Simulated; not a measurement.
**Manganese, diamond under PBE: ground state and equation of state**

The plan for manganese in the diamond structure: relax it, solve it on a dense k-mesh, switch on spin-orbit coupling, then scale the cell to 7 volumes from 88 to 112 % of the relaxed one and try a fit of the equation of state. The start is ferromagnetic. The k-meshes are 11×11×11 for the relaxation; 18×18×18 for the dense run; 11×11×11 for spin-orbit coupling; 12×12×12 for the volumes.

Program: an electronic-structure code. Level of theory: DFT PBE, plane waves (420 eV) with PAW, scalar-relativistic. These are calculated values, not measurements.

**1. The structure to begin with**

Symmetry: Fd-3m, No. 227, cubic system. Conventional cell: a = 5.025 Å, b = 5.025 Å, c = 5.025 Å, α = 90.00°, β = 90.00°, γ = 90.00°. Mn (site symmetry -43m) has 4 Mn at 2.18 Å as nearest neighbours.

As a file:

```cif
data_structure
_symmetry_space_group_name_H-M 'Fd-3m:1'
_symmetry_Int_Tables_number 227
_cell_length_a 5.0251
_cell_length_b 5.0251
_cell_length_c 5.0251
_cell_angle_alpha 90.000
_cell_angle_beta 90.000
_cell_angle_gamma 90.000
_cell_volume 126.89
loop_
_atom_site_label
_atom_site_type_symbol
_atom_site_symmetry_multiplicity
_atom_site_Wyckoff_symbol
_atom_site_fract_x
_atom_site_fract_y
_atom_site_fract_z
_atom_site_occupancy
Mn1 Mn 8 b 0.75000 0.75000 0.75000 1
```

Starting moments (μB): +3 ×2.

**2. Geometry optimisation**

Input file input.yaml:

```yaml
crystal:
  lattice:
    - [0.0, 2.5125686141, 2.5125686141]
    - [2.5125686141, 0.0, 2.5125686141]
    - [2.5125686141, 2.5125686141, 0.0]
  atoms:
    - { symbol: Mn, position: [0.125, 0.125, 0.125], spin: 3.0 }
    - { symbol: Mn, position: [0.875, 0.875, 0.875], spin: 3.0 }
hamiltonian:
  xc: pbe
  pseudopotentials:
    kind: paw
    paw:
      Mn: "pseudopotentials/Mn.paw"
basis:
  ecutwfc: 420
  fft_grid_basis: typed
kpoints:
  mp_grid: { grid: [11, 11, 11], shift: [0, 0, 0] }
magnetization:
  spin_polarized: true
scf:
  occupations: { method: fermi_dirac, width: 0.05 }
relax:
  max_steps: 60
  f_tol: 0.01
  cell: {}
```

Launch:

```bash
$ dft run input.yaml --threads 1 --pin off --max-ram 3584MiB --backend cpu --events-out ev --progress --plain --runs-dir out
```

Standard output:

```text
Engine: dft, x86_64-unknown-linux-gnu
Pseudopotentials: kind: paw
Pseudopotential: Mn, paw, valence charge 15, recommended cutoff 420 eV (normal), <dir>
Functional definition: PBE
  parameter kappa = 0.804
  parameter beta = 0.06672455060314922
  exchange = pbe_x(kappa = kappa, mu = beta*pi^2/3)
  correlation = pbe_c(beta = beta)
Crystal: 2 atoms, lattice volume = 31.724 Å³
Basis set: ecut = 420 eV, 609 PW (Γ), exchange–correlation on 48×48×48 points (8 copies of the dense FFT grid, shifted against one another)
Bands: 22, of which v1, the nominal top of the filled ones, is band 15 counted from 1 (14 counted from 0)
Symmetry: 48 space group operations
Space group: Fd-3m (ITA 227), of the structure as read, at distance tolerance 3.2e-5 Å
Magnetic group: BNS 227.128 (UNI 1630), of the structure as read, at distance tolerance 3.2e-5 Å
k-points: 56 of 1331
Non-local potential: Mn, projectors of the file, l = 0: 3, l = 1: 2, l = 2: 3, l = 3: 1
PAW form: soft (Blöchl's): semilocal exchange-correlation on the pseudo side does not see the compensation charge
PAW one-centre angular grid: Mn, 590 points (default); XC on 64 Gauss nodes
Initial density: superposition of atomic densities (chi_scale 0.1, normalization cell)
Starting moments: Σ|m| = 6 μB on 2 of 2 sites
Initial wavefunctions: pseudopotential atomic-orbital guess
Functional: x = pbe(κ = 0.804, μ = 0.2195149727645171), c = pbe(β = 0.06672455060314922)
iter 1 solved again at ethr=1.28e-3 eV; its pass at ethr=3.10e-3 eV (dr2=3.85e-1 eV) is discarded
SCF iter   1: F=—  HF=-7790.116499 eV  |F-HF|=—  |Δ(HF+E_count)|=         —  Δρ=7.45e-2 (↑7.45e-2 ↓4.09e-2)  dr2=3.88e-1  dr2_m=8.89e-1  M=4.578 μB ∫|m|=4.617 μB  β_m=0.30  ethr=1.28e-3  ⟨swp⟩=1.0  Hψ=12418  notcnv=0
Mixer restart at iter 1: flushing history
preconditioner: auto → Kerker (q_TF=auto, 2.703 Å⁻¹)  [metal: Δε(μ)=0.003 eV  Ē_g=5.866 eV  σ=0.050 eV  W_gap=0.02  n_scr=14 (ndim 8)  ℏωp=24.7 eV  f_vac=0.000  D(μ)=7.40/eV (n_scr^D=136)]
spin=Collinear: Kerker preconditioning applied to the charge; magnetization (m = ρ↑ − ρ↓) channel mixes plain (no charge-response kernel on spin).
SCF iter   2: F=—  HF=-7790.736860 eV  |F-HF|=—  |Δ(HF+E_count)|=   6.20e-1  Δρ=5.18e-2 (↑5.18e-2 ↓4.99e-2)  dr2=1.33e-1  dr2_m=7.11e-1  M=4.316 μB ∫|m|=4.353 μB  β_m=0.65  ethr=1.28e-3  ⟨swp⟩=2.3  Hψ=3388  notcnv=0
SCF iter   3: F=—  HF=-7796.309678 eV  |F-HF|=—  |Δ(HF+E_count)|=         —  Δρ=2.22e-1 (↑2.22e-1 ↓1.88e-1)  dr2=4.26e-1  dr2_m=1.21e1  M=0.073 μB ∫|m|=0.178 μB  β_m=1.00  ethr=4.45e-4  ⟨swp⟩=2.8  Hψ=4312  notcnv=0  defer=72
Mixer restart at iter 3: flushing history
SCF iter   4: F=—  HF=-7795.138445 eV  |F-HF|=—  |Δ(HF+E_count)|=    1.17e0  Δρ=4.65e-2 (↑3.80e-2 ↓4.65e-2)  dr2=1.78e0  dr2_m=5.47e-3  M=0.057 μB ∫|m|=0.083 μB  β_m=0.65  ethr=1.67e-4  ⟨swp⟩=3.5  Hψ=6257  notcnv=0  defer=88
SCF iter   5: F=—  HF=-7794.984099 eV  |F-HF|=—  |Δ(HF+E_count)|=   1.54e-1  Δρ=2.01e-2 (↑2.01e-2 ↓1.38e-2)  dr2=1.54e-1  dr2_m=4.29e-3  M=0.019 μB ∫|m|=0.037 μB  β_m=0.57  ethr=1.67e-4  ⟨swp⟩=4.0  Hψ=7239  notcnv=0  defer=78
SCF iter   6: F=—  HF=-7794.846124 eV  |F-HF|=—  |Δ(HF+E_count)|=   1.38e-1  Δρ=7.36e-3 (↑4.03e-3 ↓7.36e-3)  dr2=6.30e-2  dr2_m=1.98e-3  M=0.016 μB ∫|m|=0.029 μB  β_m=0.78  ethr=1.67e-4  ⟨swp⟩=3.0  Hψ=5822  notcnv=0  defer=130
SCF iter   7: F=—  HF=-7794.834376 eV  |F-HF|=—  |Δ(HF+E_count)|=   1.17e-2  Δρ=2.84e-3 (↑2.84e-3 ↓2.77e-3)  dr2=5.29e-3  dr2_m=1.68e-6  M=0.001 μB ∫|m|=0.002 μB  β_m=0.89  ethr=1.67e-4  ⟨swp⟩=2.0  Hψ=3929  notcnv=0  defer=130
SCF iter   8: F=—  HF=-7794.834177 eV  |F-HF|=—  |Δ(HF+E_count)|=   1.99e-4  Δρ=8.81e-4 (↑4.63e-4 ↓8.81e-4)  dr2=7.80e-4  dr2_m=4.86e-5  M=0.001 μB ∫|m|=0.002 μB  β_m=0.89  ethr=1.76e-5  ⟨swp⟩=2.0  Hψ=4342  notcnv=0  defer=130
SCF iter   9: F=—  HF=-7794.833976 eV  |F-HF|=—  |Δ(HF+E_count)|=   2.01e-4  Δρ=1.52e-4 (↑1.31e-4 ↓1.52e-4)  dr2=4.10e-5  dr2_m=2.36e-7  M=0.000 μB ∫|m|=0.000 μB  β_m=0.95  ethr=2.60e-6  ⟨swp⟩=1.6  Hψ=2738  notcnv=0  defer=130
SCF iter  10: F=—  HF=-7794.833945 eV  |F-HF|=—  |Δ(HF+E_count)|=   3.10e-5  Δρ=3.49e-5 (↑3.30e-5 ↓3.49e-5)  dr2=1.16e-6  dr2_m=1.01e-9  M=-0.000 μB ∫|m|=0.000 μB  β_m=0.97  ethr=1.37e-7  ⟨swp⟩=2.2  Hψ=3129  notcnv=0  defer=130
SCF iter  11: F=—  HF=-7794.833946 eV  |F-HF|=—  |Δ(HF+E_count)|=   9.55e-7  Δρ=6.43e-6 (↑4.74e-6 ↓6.43e-6)  dr2=4.59e-8  dr2_m=7.99e-10  M=0.000 μB ∫|m|=0.000 μB  β_m=0.99  ethr=3.86e-9  ⟨swp⟩=2.0  Hψ=3229  notcnv=0  defer=130
SCF iter  12: F=—  HF=-7794.833946 eV  |F-HF|=—  |Δ(HF+E_count)|=   1.73e-8  Δρ=1.14e-6 (↑1.14e-6 ↓1.13e-6)  dr2=1.42e-9  dr2_m=1.41e-13  M=-0.000 μB ∫|m|=0.000 μB  β_m=0.99  ethr=1.53e-10  ⟨swp⟩=2.0  Hψ=3300  notcnv=0  defer=130
SCF iter  13: F=-7794.833946 eV  HF=-7794.833946 eV  |F-HF|=1.64e-11  |Δ(HF+E_count)|=  5.55e-11  Δρ=2.19e-7 (↑1.41e-7 ↓2.19e-7)  dr2=3.21e-11  dr2_m=5.40e-13  M=-0.000 μB ∫|m|=0.000 μB  ethr=4.73e-12  ⟨swp⟩=1.6  Hψ=6688  notcnv=0
WARN: the starting moments were not kept: the SCF closed with an absolute magnetisation of 6.7e-7 μB, where they sum to 6 μB in size (2 sites). That is at most 0.1 of that sum. Measured as dr2_m measures the in/out step, that magnetisation stands 3.1e-13 eV from none, at or under the dr2_threshold of 1.0e-7 eV: it is no larger than a step whose dr2_m would equal this threshold. The system may hold no moment; this SCF shows only that its start led to no more than that. To try another start: raise the starting moments (crystal.atoms[].spin, magnetization.per_species, magnetization.initial_magnetization, or on a non-collinear deck that types none of these the spinor_matrix: blocks that start its atoms; where the total moment is fixed, keep their sum and leave initial_magnetization as it is; typed ones take the place of any that the run laid by itself, positive ones on a crystal's lanthanoids without a Hubbard term where scf.initial_density.shell_occupations: [] is typed) or, if the notice of its spin-set hold's release reads "site moments contracting" or "site moments show no strong build", lengthen the hold (scf.mixing.spin_hold: { on: { confirm: 4 } }). Each may lead to a state that holds a moment. A second SCF, from the converged charge density, with the starting moments and any scf.initial_density.shell_occupations laid on it anew, would have followed, and was not run: the deck does not ask for one (magnetization.retry_lost_moments is false, the default). To let it run, set magnetization.retry_lost_moments: true and run the deck again, where that key's refused combinations let it; where memory then withholds it, that run's warning says so.
SCF 1 converged in 13 iterations: F = -7794.833946 eV  dr2 = 3.21e-11
relax step   1: F+E_penalty+E_count = -7794.83394638 eV  Δ(F+E_penalty+E_count) = +0.000e0 eV  max|allowed force component| = 2.776e-17 eV/Å  Δτ_max = 0.0000 Å  P = -5.875 GPa  Ω = 31.724 Å³  (13 SCF iters, dr2 threshold 1.00e-7 eV, accepted)
[... 17 lines left out ...]
relax step   2: F+E_penalty+E_count = -7794.85657060 eV  Δ(F+E_penalty+E_count) = -2.262e-2 eV  max|allowed force component| = 3.793e-16 eV/Å  Δτ_max = 0.0000 Å  P = -2.322 GPa  Ω = 30.854 Å³  energy of the carried Pulay correction = +1.487e-4 eV  (8 SCF iters, dr2 threshold 2.00e-7 eV, accepted)
[... 13 lines left out ...]
relax step   3: F+E_penalty+E_count = -7794.86035964 eV  Δ(F+E_penalty+E_count) = -3.789e-3 eV  max|allowed force component| = 5.551e-16 eV/Å  Δτ_max = 0.0000 Å  P = +0.179 GPa  Ω = 30.312 Å³  energy of the carried Pulay correction = +2.436e-4 eV  (8 SCF iters, dr2 threshold 2.00e-7 eV, accepted)
[... 12 lines left out ...]
relax step   4: F+E_penalty+E_count = -7794.86037366 eV  Δ(F+E_penalty+E_count) = -1.402e-5 eV  max|allowed force component| = 5.181e-16 eV/Å  Δτ_max = 0.0000 Å  P = -0.005 GPa  Ω = 30.350 Å³  energy of the carried Pulay correction = +2.368e-4 eV  (7 SCF iters, dr2 threshold 8.01e-8 eV, accepted)
[... 13 lines left out ...]
relax step   5: F+E_penalty+E_count = -7794.86012943 eV  Δ(F+E_penalty+E_count) = +2.442e-4 eV  max|allowed force component| = 5.366e-16 eV/Å  Δτ_max = 0.0000 Å  P = +0.000 GPa  Ω = 30.350 Å³  stress off target by 2.79e-4 GPa  SCF on the basis re-selected at this cell (its energy is not comparable with the rows above)  (8 SCF iters)
basis re-selected at this cell: Δ(F+E_penalty+E_count) = +2.442e-4 eV, ΔP = +0.005 GPa vs the last step (what re-selecting the basis moved, of the pressure what is left beyond the Pulay correction that the steps carried, after the strain that the cell walked since its last selection, with what the two solves' SCF thresholds leave and, on support functions, any second-order correction that the steps lacked; it is no measure of the basis error at this ecutwfc). This SCF's stress stands 2.79e-4 GPa from its target on what of the cell is left free (relax.cell.stress_tol is 5.00e-2 GPa) and its largest allowed force component is 5.37e-16 eV/Å (relax.f_tol is 1.00e-2 eV/Å): within both
SCF converged after 8 iterations
Magnetization: -0.0000 μB (15.0000 up, 15.0000 down)
Absolute magnetization: 0.0000 μB (∫|ρ↑−ρ↓|, with the PAW one-centre terms)
Spin contamination: 0.0000 ħ² per cell (⟨S²⟩ above its minimum at these occupations)
Per-site moments (μB) at R_I (Å): [(-1.1853481680637745e-9, 0.8844298648590719), (-1.1853482234564869e-9, 0.8844298648590719)]
Free energy (F): -7794.860129 eV
Harris-Foulkes:  -7794.860129 eV  (|F-HF|=9.09e-13)
Internal energy: -7794.847504 eV  (E = F + TS)
E sigma→0 (E₀):  -7794.853817 eV
Entropy (-TS):   -0.012626 eV (-6.313 meV/atom)
Fermi energy:    12.991594 eV
--- Per-component energies (eV) ---
  E_band       = -519.570028
  E_kinetic    = 618.216009
  E_local      = -4355.602890  (includes V_loc(G=0)·N_el)
  E_nonlocal   = 481.927303
  E_hartree    = 1812.879810
  E_xc         = -228.281785
  E_vxc        = -292.276453  (∫ρ·V_xc dr)
  E_paw        = -2599.253118  (= ΣΔE_a)
  E_vpaw       = -597.593608  (= ΣTr[D̂ρ^β])
  E_aug_tail   = -0.000019  (compensation charges beyond the density's cutoff)
  E_ewald      = -3524.732813
  E_smearing   = -0.012626  (= −TS)
  E_closure    = 0.000000  (closes the sum)
  Σ components = -7794.860129   (vs F -7794.860129, Δ=0.00e0)
--- Forces (eV/Å), atoms counted from 1 ---
  atom   1  Mn     0.00000000     0.00000000     0.00000000
  atom   2  Mn    -0.00000000    -0.00000000    -0.00000000
  max |Σ_I F_I| component: 1.48e-16 eV/Å
--- Stress (GPa, compression-positive) ---
        0.000279       0.000000       0.000000
        0.000000       0.000279       0.000000
        0.000000       0.000000       0.000279
  P = ⅓ Tr σ = 0.0003 GPa (0.003 kbar)
--- Relaxed structure (4 steps of the walk, 4 accepted, 1 SCFs on fresh bases) ---
  F+E_penalty+E_count = -7794.86012943 eV   max|allowed force component| = 5.366e-16 eV/Å   (the final SCF, on the basis selected at the relaxed cell)
  cell:  # Å, volume = 30.3498 Å³
    - [-1.2228892878949416e-33, 2.4757615542095985, 2.4757615542095985]
    - [2.4757615542095985, -2.598639736776751e-33, 2.4757615542095985]
    - [2.4757615542095985, 2.4757615542095985, -1.3757504488818093e-33]
  atoms:
    - { symbol: Mn, position: [0.125, 0.125, 0.125] }
    - { symbol: Mn, position: [0.8750000000000001, 0.8750000000000001, 0.8750000000000001] }
```

Run time: 47 s. Hardware: 1 thread of Intel Xeon Platinum 8259CL at 2.50GHz (Skylake/Cascade Lake), shared host; peak memory 0.47 GiB.

The steps of the relaxation:

```csv
step,energy change (meV/atom),largest force (eV/Å),pressure (GPa),volume (Å³/atom)
1,0.00,0.0000,-5.87,15.862
2,-11.31,0.0000,-2.32,15.427
3,-13.21,0.0000,0.18,15.156
4,-13.21,0.0000,0.00,15.175
5,-13.09,0.0000,0.00,15.175
```

Steps that repeat a cell are solved on a basis chosen anew, so their changes of energy are no gain of the relaxation.

Changes in the cell that was computed:

|  | before | after | change |
| --- | --- | --- | --- |
| a (Å) | 3.553 | 3.501 | -1.5 % |
| b (Å) | 3.553 | 3.501 | -1.5 % |
| c (Å) | 3.553 | 3.501 | -1.5 % |
| volume (Å³/atom) | 15.862 | 15.175 | -4.3 % |
| shortest distance (Å) | 2.176 | 2.144 | -1.5 % |
| space group (spins left aside) | Fd-3m | Fd-3m | same |

**3. The energy on a finer k-mesh**

Input file input.yaml:

```yaml
crystal:
  lattice:
    - [0.0, 2.4757615542, 2.4757615542]
    - [2.4757615542, 0.0, 2.4757615542]
    - [2.4757615542, 2.4757615542, 0.0]
  atoms:
    - { symbol: Mn, position: [0.125, 0.125, 0.125], spin: 3.0 }
    - { symbol: Mn, position: [0.875, 0.875, 0.875], spin: 3.0 }
hamiltonian:
  xc: pbe
  pseudopotentials:
    kind: paw
    paw:
      Mn: "pseudopotentials/Mn.paw"
basis:
  ecutwfc: 420
  fft_grid_basis: typed
kpoints:
  mp_grid: { grid: [18, 18, 18], shift: [0, 0, 0] }
magnetization:
  spin_polarized: true
scf:
  occupations: { method: fermi_dirac, width: 0.05 }
```

Launch:

```bash
$ dft run input.yaml --threads 1 --pin off --max-ram 3584MiB --backend cpu --events-out ev --progress --plain --runs-dir out
```

Standard output, shortened:

```text
[...]
[... 3 set-up lines as earlier in the session ...]
[...]
Crystal: 2 atoms, lattice volume = 30.350 Å³
Basis set: ecut = 420 eV, 609 PW (Γ)
Bands: 22, of which v1, the nominal top of the filled ones, is band 15 counted from 1 (14 counted from 0)
[... 1 set-up line as earlier in the session ...]
Space group: Fd-3m (ITA 227), of the structure as read, at distance tolerance 3.1e-5 Å
Magnetic group: BNS 227.128 (UNI 1630), of the structure as read, at distance tolerance 3.1e-5 Å
[...]
WARN: the starting moments were not kept: 1 of 2 ended reversed and 1 kept their direction, counting a site from 0.1 of the cell's largest site moment. The largest reversed, site 1 (counted from 0, in the order of the report's site_moments_mub), started with +3.0 μB and closes at -1.5e0 [...]
SCF converged after 2 iterations
Magnetization: 0.0000 μB (15.0000 up, 15.0000 down)
Absolute magnetization: 3.3929 μB (∫|ρ↑−ρ↓|, with the PAW one-centre terms)
Spin contamination: 0.9297 ħ² per cell (⟨S²⟩ above its minimum at these occupations)
Per-site moments (μB) at R_I (Å): [(1.5085241269360579, 0.884429864855643), (-1.5085232945818805, 0.884429864855643)]
Free energy (F): -7794.992223 eV
[...]
E sigma→0 (E₀):  -7794.989654 eV
Entropy (-TS):   -0.005139 eV (-2.570 meV/atom)
Fermi energy:    13.402294 eV
[...]
--- Band table (eV; the first three rows and the last of 390) ---
[... band rows left out ...]
[...]
```

Run time: 3.3 min. Hardware: 1 thread of Intel Xeon Platinum 8259CL at 2.50GHz (Skylake/Cascade Lake), shared host; peak memory 1.1 GiB.

[end of part 1 of 3]
